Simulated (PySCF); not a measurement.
# ReF6−: ligand-field states, part 2 of 2

PySCF 2.14.0. Atoms count from 0. The steps go on from the part before.

## 7. Ligand-field states: state-averaged CASSCF (polar angle and twist at [50, 15]°)

What the job is given:

```
{"job": {"kind": "lf", "basis": {"metal": "x2c-TZVPall", "ligand": "x2c-SVPall"}, "nevpt": true, "reuse": true}, "charge": -1, "metal": "Re", "open_shell": "d2"}
Re     0.000000     0.000000     0.000000
F      1.427843    -0.187979     1.208441
F     -0.551127     1.330538     1.208441
F     -0.876716    -1.142559     1.208441
F      1.427843     0.187979    -1.208441
F     -0.876716     1.142559    -1.208441
F     -0.551127    -1.330538    -1.208441
```

Method: state-averaged CASSCF of the metal d shell, SC-NEVPT2 on the averaged canonical orbitals, state-interaction spin-orbit coupling.

The program printed:

```text
basis functions 165, electrons 130, active (2e, 5o)
start from the orbitals of the previous structure
stage 1: DIIS on the effective Fock matrix, level shift 0.30
cycle   1  E = -17284.9227384028  dE = -1.728e+04  max|g| = 8.629e+00
cycle   2  E = -17286.9735544129  dE = -2.051e+00  max|g| = 2.912e-01
cycle   3  E = -17287.0996601567  dE = -1.261e-01  max|g| = 8.523e-02
cycle   4  E = -17287.1104007507  dE = -1.074e-02  max|g| = 5.849e-02
cycle   5  E = -17287.1144033013  dE = -4.003e-03  max|g| = 1.626e-02
cycle   6  E = -17287.1148184245  dE = -4.151e-04  max|g| = 6.609e-03
cycle   7  E = -17287.1148838628  dE = -6.544e-05  max|g| = 3.380e-03
cycle   8  E = -17287.1148973612  dE = -1.350e-05  max|g| = 1.648e-03
cycle   9  E = -17287.1148995358  dE = -2.175e-06  max|g| = 7.491e-04
cycle  10  E = -17287.1148999235  dE = -3.877e-07  max|g| = 3.192e-04
cycle  11  E = -17287.1148999914  dE = -6.792e-08  max|g| = 1.294e-04
cycle  12  E = -17287.1149000031  dE = -1.166e-08  max|g| = 4.956e-05
cycle  13  E = -17287.1149000053  dE = -2.259e-09  max|g| = 2.043e-05
cycle  14  E = -17287.1149000058  dE = -5.020e-10  max|g| = 1.044e-05
cycle  15  E = -17287.1149000059  dE = -9.823e-11  max|g| = 5.299e-06
converged average energy = -17287.1149000059

 mult deg   label        CASSCF/cm-1   NEVPT2/cm-1
   3   2   3E                  0.0           0.0
   1   1   1A1              5785.9        4101.7
   3   1   3A2              9625.4        9240.2
   1   2   1E              11274.1        9376.9
   1   2   1E              16737.0       15282.4
   1   1   1A1             25135.3       21939.4
   3   2   3E              30912.0       31890.8
   3   1   3A1             33274.2       34966.4
   3   1   3A2             35844.6       36609.2
   1   2   1E              39279.7       38352.6
   3   2   3E              40810.3       39497.9
   1   2   1E              44481.1       43213.4
   1   1   1A1             45708.4       44444.8
   1   1   1A2             47680.9       45941.8
   3   1   3A2             63806.9       65672.0
   1   2   1E              73630.3       72978.0
   1   1   1A1             85409.5       80956.1

spin-orbit levels / cm-1
      0.00  x2  3E 0.97
   1858.86  x2  3E 0.89 1E 0.07
   4170.65  x1  3E 0.53 1A1 0.35 3A2 0.10
   5510.62  x1  3E 0.99
   6750.22  x1  1A1 0.49 3E 0.45 3A2 0.03
  11621.25  x1  3A2 0.75 1A1 0.13 1A1 0.10
  11763.84  x2  3A2 0.60 1E 0.31 3E 0.07
  13274.88  x2  1E 0.60 3A2 0.37
  18230.69  x2  1E 0.97
  26349.43  x1  1A1 0.85 3A2 0.10
  33859.66  x1  3E 0.98
  34218.96  x1  3E 0.94
  34702.09  x2  3E 0.83 3A1 0.06 1E 0.04
  35676.40  x2  3A1 0.51 3A2 0.36 3E 0.10
  36636.01  x2  3E 0.95
  38461.92  x1  3A1 0.96
  39731.17  x2  1E 0.52 3E 0.40 1E 0.04
  39850.98  x1  3A2 0.83 3E 0.11
  41657.73  x1  3E 0.99
  41853.67  x1  3E 0.83 3A2 0.11 1A1 0.03
  42575.99  x2  3A2 0.27 3E 0.23 1E 0.23
  44185.56  x2  3E 0.41 3A2 0.27 3A1 0.18
  44748.46  x2  3E 0.71 1E 0.14 1E 0.06
  48320.91  x1  1A1 0.94 3A2 0.03
  48710.01  x2  1E 0.72 3E 0.21 3E 0.04
  49675.83  x1  1A2 0.98
  69359.10  x1  3A2 0.95
  69934.33  x2  3A2 0.97
  77046.87  x2  1E 0.98
  85594.64  x1  1A1 0.95
```

Wall time 14 s (1 thread of Arm Neoverse V1, shared host); peak memory 0.46 GiB.

Warnings kept with the result: strongly covalent, metal-shell active space is small for this complex.

Key values:

| quantity | value |
| --- | --- |
| spin-orbit constant ζ | 3144 cm⁻¹ |

Powder susceptibility:

| T (K) | χT (cm³ K/mol) | μ(eff) |
| --- | --- | --- |
| 2 | 0.061 | 0.70 |
| 20 | 0.066 | 0.72 |
| 100 | 0.086 | 0.83 |
| 300 | 0.138 | 1.05 |

## 8. Ligand-field states: state-averaged CASSCF (polar angle and twist at [49.1, 0]°)

What the job is given:

```
{"job": {"kind": "lf", "basis": {"metal": "x2c-TZVPall", "ligand": "x2c-SVPall"}, "nevpt": true, "reuse": true}, "charge": -1, "metal": "Re", "open_shell": "d2"}
Re     0.000000     0.000000     0.000000
F      1.421005     0.000000     1.230913
F     -0.710502     1.230626     1.230913
F     -0.710502    -1.230626     1.230913
F      1.421005     0.000000    -1.230913
F     -0.710502     1.230626    -1.230913
F     -0.710502    -1.230626    -1.230913
```

Level: state-averaged CASSCF of the metal d shell, SC-NEVPT2 on the averaged canonical orbitals, state-interaction spin-orbit coupling.

The program printed:

```text
basis functions 165, electrons 130, active (2e, 5o)
start from the orbitals of the previous structure
stage 1: DIIS on the effective Fock matrix, level shift 0.30
cycle   1  E = -17285.1776575888  dE = -1.729e+04  max|g| = 1.040e+01
cycle   2  E = -17286.9901650262  dE = -1.813e+00  max|g| = 3.189e-01
cycle   3  E = -17287.0986634294  dE = -1.085e-01  max|g| = 7.814e-02
cycle   4  E = -17287.1074816317  dE = -8.818e-03  max|g| = 5.702e-02
cycle   5  E = -17287.1110966899  dE = -3.615e-03  max|g| = 1.427e-02
cycle   6  E = -17287.1114819246  dE = -3.852e-04  max|g| = 6.325e-03
cycle   7  E = -17287.1115334466  dE = -5.152e-05  max|g| = 3.325e-03
cycle   8  E = -17287.1115445992  dE = -1.115e-05  max|g| = 1.641e-03
cycle   9  E = -17287.1115463838  dE = -1.785e-06  max|g| = 7.577e-04
cycle  10  E = -17287.1115467146  dE = -3.308e-07  max|g| = 3.285e-04
cycle  11  E = -17287.1115467739  dE = -5.932e-08  max|g| = 1.342e-04
cycle  12  E = -17287.1115467843  dE = -1.040e-08  max|g| = 5.199e-05
cycle  13  E = -17287.1115467863  dE = -1.997e-09  max|g| = 1.906e-05
cycle  14  E = -17287.1115467868  dE = -4.256e-10  max|g| = 6.664e-06
converged average energy = -17287.1115467868

 mult deg   label        CASSCF/cm-1   NEVPT2/cm-1
   3   2   3E'                 0.0           0.0
   1   1   1A1'             5007.7        3244.5
   1   2   1E'             11613.2        9614.9
   3   1   3A2'            12321.3       11373.5
   1   2   1E'             18180.2       16699.6
   1   1   1A1'            25269.7       22341.3
   3   2   3E''            29400.9       30305.4
   3   1   3A1''           32162.7       33954.5
   3   1   3A2''           32091.5       33983.5
   1   2   1E''            37064.7       36213.8
   3   2   3E''            39564.2       38342.4
   1   2   1E''            42890.1       41728.5
   1   1   1A1''           45386.6       43874.5
   1   1   1A2''           46676.2       44984.8
   3   1   3A2'            61461.6       63083.6
   1   2   1E'             70635.0       70055.1
   1   1   1A1'            82067.8       77786.7

spin-orbit levels / cm-1
      0.00  x2  3E' 0.98
   1998.47  x2  3E' 0.91 1E' 0.07
   4944.61  x1  1A1' 0.88 3A2' 0.08 3E'' 0.04
   5734.93  x1  3E' 0.99
   5739.36  x1  3E' 0.99
  12999.69  x1  3A2' 0.76 1A1' 0.13 1A1' 0.08
  13058.62  x2  1E' 0.90 3E' 0.07
  14485.43  x2  3A2' 0.99
  19695.17  x2  1E' 0.98
  27454.54  x1  1A1' 0.83 3A2' 0.14
  32270.53  x1  3E'' 1.00
  32650.12  x1  3E'' 0.92 1A1' 0.03
  33186.97  x1  3E'' 0.91 1E'' 0.06
  33186.99  x1  3E'' 0.91 1E'' 0.06
  33400.07  x2  3A1'' 0.49 3A2'' 0.48
  35337.85  x2  3E'' 0.98
  37527.66  x1  3A1'' 0.98
  37540.50  x1  3A2'' 0.98
  37725.43  x2  1E'' 0.61 3E'' 0.33 1E'' 0.03
  40593.64  x1  3E'' 1.00
  40630.25  x1  3E'' 0.95
  42067.26  x1  3E'' 0.41 1E'' 0.35 1E'' 0.21
  42067.27  x1  3E'' 0.41 1E'' 0.35 1E'' 0.21
  42295.09  x2  3A2'' 0.49 3A1'' 0.49
  43377.02  x2  3E'' 0.98
  47674.55  x1  1A1'' 0.98
  47689.83  x2  1E'' 0.69 3E'' 0.24 3E'' 0.03
  48764.18  x1  1A2'' 0.98
  66623.30  x1  3A2' 0.94 1A1' 0.04
  67416.97  x2  3A2' 0.97
```

Wall time 13 s (1 thread of Arm Neoverse V1, shared host); peak memory 0.46 GiB.

Warnings kept with the result: strongly covalent, metal-shell active space is small for this complex.

From this job:

| quantity | value |
| --- | --- |
| spin-orbit constant ζ | 3112 cm⁻¹ |

Powder susceptibility:

| T (K) | χT (cm³ K/mol) | μ(eff) |
| --- | --- | --- |
| 2 | 0.056 | 0.67 |
| 20 | 0.061 | 0.70 |
| 100 | 0.081 | 0.80 |
| 300 | 0.131 | 1.02 |

## 9. The runs side by side

From the NEVPT2 states (cm⁻¹; the spread is that of the fitted one-electron ligand-field levels):

| step | setting | ground state | next state | orbital spread | Racah B | ζ | μ(eff), 300 K |
| --- | --- | --- | --- | --- | --- | --- | --- |
| 2 | as given | 3T1g | 1T2g at 8351 | 43385 | 545 | 3375 | 1.04 |
| 3 | polar angle and twist at [50, 60] | 3A2g | 3Eg at 1782 | 44664 | 554 | 3358 | 1.33 |
| 4 | polar angle and twist at [59, 60] | 3Eg | 3A2g at 1910 | 45382 | 559 | 3362 | 1.25 |
| 5 | polar angle and twist at [54.7356, 45] | 3E | 3A2 at 1631 | 41917 | 542 | 3329 | 1.15 |
| 6 | polar angle and twist at [52, 30] | 3E | 3A2 at 4864 | 37858 | 549 | 3230 | 1.10 |
| 7 | polar angle and twist at [50, 15] | 3E | 1A1 at 4102 | 34467 | 562 | 3144 | 1.05 |
| 8 | polar angle and twist at [49.1, 0] | 3E' | 1A1' at 3244 | 33238 | 540 | 3112 | 1.02 |

## 10. Summary of results

The summary covers parts 1 to 2.

| quantity | value |
| --- | --- |
| spin-orbit constant ζ (step 2, state-averaged CASSCF) | 3375 cm⁻¹ |
| ground multiplicity, μ(eff) at 300 K (step 2, 6 donors at 1.88 Å) | 3, 1.04 μB |
| ground multiplicity, μ(eff) at 300 K (step 3, 6 donors at 1.88 Å) | 3, 1.33 μB |
| ground multiplicity, μ(eff) at 300 K (step 4, 6 donors at 1.88 Å) | 3, 1.25 μB |
| ground multiplicity, μ(eff) at 300 K (step 5, 6 donors at 1.88 Å) | 3, 1.15 μB |
| ground multiplicity, μ(eff) at 300 K (step 6, 6 donors at 1.88 Å) | 3, 1.10 μB |
| ground multiplicity, μ(eff) at 300 K (step 7, 6 donors at 1.88 Å) | 3, 1.05 μB |
| ground multiplicity, μ(eff) at 300 K (step 8, 6 donors at 1.88 Å) | 3, 1.02 μB |

What this shows: In step 2, χT goes from 0.00 at 2 K to 0.14 cm³ K/mol at 300 K, as higher levels fill or mix in. The spread of the ligand-field levels runs from 33238 cm⁻¹ (polar angle and twist at [49.1, 0]) to 45382 cm⁻¹ (polar angle and twist at [59, 60]); μ(eff) at 300 K: 1.02 to 1.33 μB. The bonding is strongly covalent, and an active space of the metal's shell alone is small for it, so these values are rough.
